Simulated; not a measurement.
# Ag started in the widest void in zincblende GaP, 65 atoms, charge +1, part 2 of 2

PAW.

## Step 3: Single point with HSE06

in.yaml

```yaml
crystal:
  lattice:
    - [10.876976, 0.000000, 0.000000]
    - [0.000000, 10.876976, 0.000000]
    - [0.000000, 0.000000, 10.876976]
  atoms:
    - { symbol: Ga, position: [0.999766, 0.999940, 0.000162] }
    - { symbol: Ga, position: [0.997678, 0.997921, 0.498345] }
    - { symbol: Ga, position: [0.997779, 0.498235, 0.998161] }
    - { symbol: Ga, position: [0.999212, 0.501156, 0.501289] }
    - { symbol: Ga, position: [0.498001, 0.997923, 0.998058] }
    - { symbol: Ga, position: [0.500930, 0.999507, 0.501250] }
    - { symbol: Ga, position: [0.500891, 0.501104, 0.999589] }
    - { symbol: Ga, position: [0.510277, 0.510644, 0.510674] }
    - { symbol: Ga, position: [0.248508, 0.248783, 0.999159] }
    - { symbol: Ga, position: [0.240185, 0.240592, 0.510174] }
    - { symbol: Ga, position: [0.250787, 0.751614, 0.998381] }
    - { symbol: Ga, position: [0.248889, 0.751138, 0.501450] }
    - { symbol: Ga, position: [0.751461, 0.251006, 0.998332] }
    - { symbol: Ga, position: [0.750824, 0.249120, 0.501415] }
    - { symbol: Ga, position: [0.749825, 0.750004, 0.000442] }
    - { symbol: Ga, position: [0.752055, 0.752274, 0.498934] }
    - { symbol: Ga, position: [0.248442, 0.998996, 0.248802] }
    - { symbol: Ga, position: [0.250863, 0.998071, 0.751944] }
    - { symbol: Ga, position: [0.240653, 0.509709, 0.241006] }
    - { symbol: Ga, position: [0.248762, 0.501326, 0.751206] }
    - { symbol: Ga, position: [0.751590, 0.998029, 0.251164] }
    - { symbol: Ga, position: [0.749785, 0.000245, 0.750154] }
    - { symbol: Ga, position: [0.750766, 0.501338, 0.249150] }
    - { symbol: Ga, position: [0.752181, 0.498727, 0.752511] }
    - { symbol: Ga, position: [0.998725, 0.248728, 0.248852] }
    - { symbol: Ga, position: [0.997869, 0.250918, 0.751957] }
    - { symbol: Ga, position: [0.998003, 0.751590, 0.251210] }
    - { symbol: Ga, position: [0.000098, 0.750013, 0.750180] }
    - { symbol: Ga, position: [0.509724, 0.240512, 0.240683] }
    - { symbol: Ga, position: [0.501077, 0.249033, 0.751182] }
    - { symbol: Ga, position: [0.501046, 0.751076, 0.249176] }
    - { symbol: Ga, position: [0.498579, 0.752240, 0.752495] }
    - { symbol: P, position: [0.124368, 0.124656, 0.124735] }
    - { symbol: P, position: [0.118523, 0.118659, 0.630446] }
    - { symbol: P, position: [0.118730, 0.630009, 0.119132] }
    - { symbol: P, position: [0.124704, 0.625202, 0.625265] }
    - { symbol: P, position: [0.630029, 0.118688, 0.118948] }
    - { symbol: P, position: [0.624939, 0.124980, 0.625283] }
    - { symbol: P, position: [0.624914, 0.625200, 0.125046] }
    - { symbol: P, position: [0.631686, 0.631813, 0.632078] }
    - { symbol: P, position: [0.374544, 0.374599, 0.121705] }
    - { symbol: P, position: [0.375268, 0.375583, 0.628551] }
    - { symbol: P, position: [0.374510, 0.874683, 0.125008] }
    - { symbol: P, position: [0.374875, 0.875105, 0.625222] }
    - { symbol: P, position: [0.874435, 0.374767, 0.125018] }
    - { symbol: P, position: [0.874923, 0.374976, 0.625236] }
    - { symbol: P, position: [0.874795, 0.874882, 0.124688] }
    - { symbol: P, position: [0.874897, 0.875107, 0.625861] }
    - { symbol: P, position: [0.374375, 0.121489, 0.374789] }
    - { symbol: P, position: [0.374506, 0.124902, 0.874859] }
    - { symbol: P, position: [0.375322, 0.628389, 0.375701] }
    - { symbol: P, position: [0.374776, 0.625036, 0.875287] }
    - { symbol: P, position: [0.874445, 0.124902, 0.374885] }
    - { symbol: P, position: [0.874666, 0.124460, 0.875152] }
    - { symbol: P, position: [0.874852, 0.625046, 0.375158] }
    - { symbol: P, position: [0.874945, 0.625713, 0.875330] }
    - { symbol: P, position: [0.121285, 0.374642, 0.374878] }
    - { symbol: P, position: [0.124621, 0.374738, 0.874814] }
    - { symbol: P, position: [0.124636, 0.874679, 0.374862] }
    - { symbol: P, position: [0.124310, 0.874885, 0.875174] }
    - { symbol: P, position: [0.628136, 0.375577, 0.375648] }
    - { symbol: P, position: [0.624817, 0.374992, 0.875277] }
    - { symbol: P, position: [0.624822, 0.875106, 0.375162] }
    - { symbol: P, position: [0.625499, 0.875108, 0.875277] }
    - { symbol: Ag, position: [0.375542, 0.374997, 0.376030] }
  symmetry: { detect: false }
kpoints:
  mp_grid: { grid: [1, 1, 1], shift: [0.25, 0.25, 0.25] }
hamiltonian:
  xc: hse06
total_charge: 1
scf:
  occupations: { method: fermi_dirac, width: 0.01 }
output:
  forces: true
  eigenvalues: true
  populations: true
  charged_corrections: { epsilon: 11.1 }
  eigenstates: { kpoints: [[0.25, 0.25, 0.25]], e_range: [-6.0, 6.0], localisation: true }
```

Run with:

```
$ dft run in.yaml --threads 8 --pin off --max-ram 118750MiB --runs-dir r --events-out ev --progress --plain --backend cuda --devices 0,
```

Only the run's report was kept, not its log:

```tsv
item	value
plane waves	25269
k points	1
bands	362
electrons	594
SCF iterations	21
outer exchange loops	2
free energy (eV)	-152898.7214
E at zero smearing (eV)	-152898.7214
Fermi energy (eV)	8.085
largest force (eV/Å)	0.083 on atom 19
monopole term (eV)	0.169
```

It took 36 s on 1 × NVIDIA GB300 Max-Q with 8 threads of Arm Neoverse-V2, shared host; peak host memory 4.4 GiB.

At the single k point (¼, ¼, ¼) the filled levels end at 6.759 eV and the empty ones begin at 9.403 eV, a spacing of 2.64 eV.

Frontier states and how far they spread:

```tsv
level (eV)	spin	filling	atoms sharing it	main element	its share	largest atom
-0.37	both	2.00	37.2	P	0.68	–
-0.37	both	2.00	37.2	P	0.68	–
0.00	both	2.00	51.9	P	0.74	–
0.00	both	2.00	51.9	P	0.74	–
2.64	both	0.00	43.7	Ga	0.48	–
2.83	both	0.00	62.1	Ga	0.54	–
2.83	both	0.00	62.1	Ga	0.54	–
2.89	both	0.00	58.8	Ga	0.51	–
```

The largest force by HSE06 is only 0.08 eV/Å (on Ga19), so the positions lie close to this level's own in this cell.

## Step 4: Elastic band between the two sites

in.yaml: that of step 3 with these lines changed.

```diff
@@ -75,3 +75,3 @@
 hamiltonian:
-  xc: hse06
+  xc: pbesol
 total_charge: 1
@@ -79,7 +79,72 @@
   occupations: { method: fermi_dirac, width: 0.01 }
-output:
-  forces: true
-  eigenvalues: true
-  populations: true
-  charged_corrections: { epsilon: 11.1 }
-  eigenstates: { kpoints: [[0.25, 0.25, 0.25]], e_range: [-6.0, 6.0], localisation: true }
+neb:
+  images: 5
+  f_tol: 0.06
+  max_iterations: 90
+  relax_end_points: true
+  final_atoms:
+    - { symbol: Ga, position: [0.999766, 0.999940, 0.000162] }
+    - { symbol: Ga, position: [0.997678, 0.997921, 0.498345] }
+    - { symbol: Ga, position: [0.997779, 0.498235, 0.998161] }
+    - { symbol: Ga, position: [0.999212, 0.501156, 0.501289] }
+    - { symbol: Ga, position: [0.498001, 0.997923, 0.998058] }
+    - { symbol: Ga, position: [0.500930, 0.999507, 0.501250] }
+    - { symbol: Ga, position: [0.500891, 0.501104, 0.999589] }
+    - { symbol: Ga, position: [0.510277, 0.510644, 0.510674] }
+    - { symbol: Ga, position: [0.248508, 0.248783, 0.999159] }
+    - { symbol: Ga, position: [0.240185, 0.240592, 0.510174] }
+    - { symbol: Ga, position: [0.250787, 0.751614, 0.998381] }
+    - { symbol: Ga, position: [0.248889, 0.751138, 0.501450] }
+    - { symbol: Ga, position: [0.751461, 0.251006, 0.998332] }
+    - { symbol: Ga, position: [0.750824, 0.249120, 0.501415] }
+    - { symbol: Ga, position: [0.749825, 0.750004, 0.000442] }
+    - { symbol: Ga, position: [0.752055, 0.752274, 0.498934] }
+    - { symbol: Ga, position: [0.248442, 0.998996, 0.248802] }
+    - { symbol: Ga, position: [0.250863, 0.998071, 0.751944] }
+    - { symbol: Ga, position: [0.240653, 0.509709, 0.241006] }
+    - { symbol: Ga, position: [0.248762, 0.501326, 0.751206] }
+    - { symbol: Ga, position: [0.751590, 0.998029, 0.251164] }
+    - { symbol: Ga, position: [0.749785, 0.000245, 0.750154] }
+    - { symbol: Ga, position: [0.750766, 0.501338, 0.249150] }
+    - { symbol: Ga, position: [0.752181, 0.498727, 0.752511] }
+    - { symbol: Ga, position: [0.998725, 0.248728, 0.248852] }
+    - { symbol: Ga, position: [0.997869, 0.250918, 0.751957] }
+    - { symbol: Ga, position: [0.998003, 0.751590, 0.251210] }
+    - { symbol: Ga, position: [0.000098, 0.750013, 0.750180] }
+    - { symbol: Ga, position: [0.509724, 0.240512, 0.240683] }
+    - { symbol: Ga, position: [0.501077, 0.249033, 0.751182] }
+    - { symbol: Ga, position: [0.501046, 0.751076, 0.249176] }
+    - { symbol: Ga, position: [0.498579, 0.752240, 0.752495] }
+    - { symbol: P, position: [0.124368, 0.124656, 0.124735] }
+    - { symbol: P, position: [0.118523, 0.118659, 0.630446] }
+    - { symbol: P, position: [0.118730, 0.630009, 0.119132] }
+    - { symbol: P, position: [0.124704, 0.625202, 0.625265] }
+    - { symbol: P, position: [0.630029, 0.118688, 0.118948] }
+    - { symbol: P, position: [0.624939, 0.124980, 0.625283] }
+    - { symbol: P, position: [0.624914, 0.625200, 0.125046] }
+    - { symbol: P, position: [0.631686, 0.631813, 0.632078] }
+    - { symbol: P, position: [0.374544, 0.374599, 0.121705] }
+    - { symbol: P, position: [0.375268, 0.375583, 0.628551] }
+    - { symbol: P, position: [0.374510, 0.874683, 0.125008] }
+    - { symbol: P, position: [0.374875, 0.875105, 0.625222] }
+    - { symbol: P, position: [0.874435, 0.374767, 0.125018] }
+    - { symbol: P, position: [0.874923, 0.374976, 0.625236] }
+    - { symbol: P, position: [0.874795, 0.874882, 0.124688] }
+    - { symbol: P, position: [0.874897, 0.875107, 0.625861] }
+    - { symbol: P, position: [0.374375, 0.121489, 0.374789] }
+    - { symbol: P, position: [0.374506, 0.124902, 0.874859] }
+    - { symbol: P, position: [0.375322, 0.628389, 0.375701] }
+    - { symbol: P, position: [0.374776, 0.625036, 0.875287] }
+    - { symbol: P, position: [0.874445, 0.124902, 0.374885] }
+    - { symbol: P, position: [0.874666, 0.124460, 0.875152] }
+    - { symbol: P, position: [0.874852, 0.625046, 0.375158] }
+    - { symbol: P, position: [0.874945, 0.625713, 0.875330] }
+    - { symbol: P, position: [0.121285, 0.374642, 0.374878] }
+    - { symbol: P, position: [0.124621, 0.374738, 0.874814] }
+    - { symbol: P, position: [0.124636, 0.874679, 0.374862] }
+    - { symbol: P, position: [0.124310, 0.874885, 0.875174] }
+    - { symbol: P, position: [0.628136, 0.375577, 0.375648] }
+    - { symbol: P, position: [0.624817, 0.374992, 0.875277] }
+    - { symbol: P, position: [0.624822, 0.875106, 0.375162] }
+    - { symbol: P, position: [0.625499, 0.875108, 0.875277] }
+    - { symbol: Ag, position: [0.500542, 0.499997, 0.251030] }
```

Run with:

```
$ dft run in.yaml --threads 8 --pin off --max-ram 118750MiB --runs-dir r --events-out ev --progress --plain --backend cuda --devices 0,
```

Only the run's report was kept, not its log:

```tsv
item	value
plane waves	25269
k points	1
bands	362
electrons	594
SCF iterations of the last step	7
free energy (eV)	-151017.4690
E at zero smearing (eV)	-151017.4690
Fermi energy (eV)	8.078
largest force (eV/Å)	0.023 on atom 65
```

Run time: 40 s. Hardware: 1 × NVIDIA GB300 Max-Q with 8 threads of Arm Neoverse-V2, shared host; peak host memory 2.9 GiB.

The converged band, image by image:

```tsv
image	path (Å)	energy (eV)	Ag65: x	y	z (Å)
0	0.00	0.000	4.097	4.097	4.101
1	0.42	0.047	4.274	4.275	3.898
2	0.84	0.139	4.495	4.496	3.668
3	1.27	0.189	4.725	4.727	3.430
4	1.73	0.108	4.979	4.980	3.166
5	2.19	-0.073	5.223	5.225	2.911
6	2.65	-0.163	5.415	5.416	2.698
```

At the highest image the nearest atoms to Ag65 are P61 at 2.42 Å, P51 at 2.42 Å, P41 at 2.43 Å, Ga29 at 2.49 Å, Ga19 at 2.49 Å.

The barrier read from these images is 0.19 eV, at the single k point (¼, ¼, ¼) in a cell of 65 atoms.

## Step 5: Single point with HSE06

in.yaml

```yaml
crystal:
  lattice:
    - [10.876976, 0.000000, 0.000000]
    - [0.000000, 10.876976, 0.000000]
    - [0.000000, 0.000000, 10.876976]
  atoms:
    - { symbol: Ga, position: [0.998392, 0.998581, 0.999120] }
    - { symbol: Ga, position: [0.001504, 0.001690, 0.500290] }
    - { symbol: Ga, position: [0.998326, 0.499140, 0.998017] }
    - { symbol: Ga, position: [0.998189, 0.499986, 0.500373] }
    - { symbol: Ga, position: [0.498952, 0.998512, 0.998015] }
    - { symbol: Ga, position: [0.499799, 0.998375, 0.500373] }
    - { symbol: Ga, position: [0.498804, 0.498996, 0.997820] }
    - { symbol: Ga, position: [0.508905, 0.509113, 0.520046] }
    - { symbol: Ga, position: [0.241351, 0.241539, 0.996192] }
    - { symbol: Ga, position: [0.253404, 0.253592, 0.496720] }
    - { symbol: Ga, position: [0.252085, 0.753989, 0.996164] }
    - { symbol: Ga, position: [0.241663, 0.753457, 0.508384] }
    - { symbol: Ga, position: [0.753803, 0.252275, 0.996163] }
    - { symbol: Ga, position: [0.753271, 0.241848, 0.508387] }
    - { symbol: Ga, position: [0.746809, 0.746995, 0.003483] }
    - { symbol: Ga, position: [0.754174, 0.754361, 0.498087] }
    - { symbol: Ga, position: [0.249225, 0.998315, 0.250281] }
    - { symbol: Ga, position: [0.249781, 0.001740, 0.747983] }
    - { symbol: Ga, position: [0.230815, 0.508352, 0.242122] }
    - { symbol: Ga, position: [0.249448, 0.499798, 0.751936] }
    - { symbol: Ga, position: [0.752395, 0.998525, 0.250463] }
    - { symbol: Ga, position: [0.750212, 0.998538, 0.751958] }
    - { symbol: Ga, position: [0.752330, 0.499398, 0.251291] }
    - { symbol: Ga, position: [0.752600, 0.499592, 0.752035] }
    - { symbol: Ga, position: [0.998131, 0.249415, 0.250281] }
    - { symbol: Ga, position: [0.001554, 0.249970, 0.747981] }
    - { symbol: Ga, position: [0.998339, 0.752583, 0.250460] }
    - { symbol: Ga, position: [0.998350, 0.750400, 0.751957] }
    - { symbol: Ga, position: [0.508157, 0.230984, 0.242108] }
    - { symbol: Ga, position: [0.499611, 0.249638, 0.751934] }
    - { symbol: Ga, position: [0.499210, 0.752513, 0.251288] }
    - { symbol: Ga, position: [0.499407, 0.752790, 0.752034] }
    - { symbol: P, position: [0.121317, 0.121504, 0.126903] }
    - { symbol: P, position: [0.127970, 0.128157, 0.621698] }
    - { symbol: P, position: [0.119079, 0.633201, 0.116561] }
    - { symbol: P, position: [0.121358, 0.622680, 0.628454] }
    - { symbol: P, position: [0.633017, 0.119264, 0.116556] }
    - { symbol: P, position: [0.622492, 0.121545, 0.628453] }
    - { symbol: P, position: [0.621200, 0.621385, 0.128508] }
    - { symbol: P, position: [0.634134, 0.634324, 0.631667] }
    - { symbol: P, position: [0.368821, 0.369030, 0.112244] }
    - { symbol: P, position: [0.376214, 0.376403, 0.627425] }
    - { symbol: P, position: [0.375121, 0.875881, 0.124695] }
    - { symbol: P, position: [0.374389, 0.875282, 0.625832] }
    - { symbol: P, position: [0.875695, 0.375309, 0.124695] }
    - { symbol: P, position: [0.875094, 0.374577, 0.625832] }
    - { symbol: P, position: [0.873627, 0.873816, 0.124016] }
    - { symbol: P, position: [0.876852, 0.877041, 0.625716] }
    - { symbol: P, position: [0.376030, 0.122389, 0.373589] }
    - { symbol: P, position: [0.374067, 0.123748, 0.874477] }
    - { symbol: P, position: [0.370733, 0.637309, 0.381635] }
    - { symbol: P, position: [0.375280, 0.625616, 0.873907] }
    - { symbol: P, position: [0.875045, 0.123871, 0.375629] }
    - { symbol: P, position: [0.876791, 0.125020, 0.872867] }
    - { symbol: P, position: [0.875983, 0.625826, 0.374597] }
    - { symbol: P, position: [0.873591, 0.625803, 0.876879] }
    - { symbol: P, position: [0.122205, 0.376220, 0.373589] }
    - { symbol: P, position: [0.123559, 0.374254, 0.874477] }
    - { symbol: P, position: [0.123684, 0.875230, 0.375628] }
    - { symbol: P, position: [0.124831, 0.876978, 0.872868] }
    - { symbol: P, position: [0.637139, 0.370931, 0.381650] }
    - { symbol: P, position: [0.625424, 0.375468, 0.873910] }
    - { symbol: P, position: [0.625636, 0.876166, 0.374598] }
    - { symbol: P, position: [0.625617, 0.873778, 0.876880] }
    - { symbol: Ag, position: [0.434437, 0.434577, 0.315308] }
  symmetry: { detect: false }
kpoints:
  mp_grid: { grid: [1, 1, 1], shift: [0.25, 0.25, 0.25] }
hamiltonian:
  xc: hse06
total_charge: 1
scf:
  occupations: { method: fermi_dirac, width: 0.01 }
output:
  forces: true
  eigenvalues: true
  populations: true
  charged_corrections: { epsilon: 11.1 }
  eigenstates: { kpoints: [[0.25, 0.25, 0.25]], e_range: [-6.0, 6.0], localisation: true }
```

Run with:

```
$ dft run in.yaml --threads 8 --pin off --max-ram 118750MiB --runs-dir r --events-out ev --progress --plain --backend cuda --devices 0,
```

From the report of the run (the log itself wasn't saved):

```tsv
item	value
plane waves	25269
k points	1
bands	362
electrons	594
SCF iterations	21
outer exchange loops	2
free energy (eV)	-152898.4684
E at zero smearing (eV)	-152898.4684
Fermi energy (eV)	8.134
largest force (eV/Å)	0.062 on atom 29
monopole term (eV)	0.169
```

Wall time 37 s (1 × NVIDIA GB300 Max-Q with 8 threads of Arm Neoverse-V2, shared host); peak host memory 4.4 GiB.

At the single k point (¼, ¼, ¼) the filled levels end at 6.838 eV and the empty ones begin at 9.430 eV, a spacing of 2.59 eV.

The states next to the gap (eigenstates.tsv), from the top filled level:

```tsv
level (eV)	spin	filling	atoms sharing it	main element	its share	largest atom
-0.49	both	2.00	45.1	P	0.70	–
-0.11	both	2.00	52.1	P	0.74	–
0.00	both	2.00	44.6	P	0.73	–
2.59	both	0.00	52.0	Ga	0.49	–
2.70	both	0.00	58.3	Ga	0.52	–
2.73	both	0.00	62.9	Ga	0.54	–
2.86	both	0.00	59.7	Ga	0.51	–
3.12	both	0.00	59.0	Ga	0.49	–
```

## Step 6: Results

This closing draws on all 2 parts.

```
                   level         time  top filled to lowest empty (eV)
      PBEsol, relaxation  8.3 s (GPU)                             1.76
                   HSE06   36 s (GPU)                             2.64
HSE06, at the band's top   37 s (GPU)                             2.59
```

| quantity | value |
| --- | --- |
| relaxation | 5 recorded steps, 1.47 eV gained |
| largest shift | 0.23 Å (Ga8) |
| barrier forwards, backwards | 0.19, 0.35 eV |
| jump | Ag by 2.33 Å |
| band iterations | 4 |
| top less start by HSE06 | 0.25 eV |

**Reading.** Relaxation gains 1.47 eV, with shifts up to 0.23 Å (Ga8). The PBEsol barrier is 0.19 eV forwards and 0.35 eV back, about 7 times kT at 300 K, without charge corrections. The cell's size and k points aren't converged for it. The top is a first-order saddle. On the same two geometries HSE06 gives 0.25 eV. At the same k points, PBEsol gives a spacing 0.88 eV smaller than the 2.64 eV of HSE06. In a defect cell this spacing can involve defect levels, so it need not be the gap.
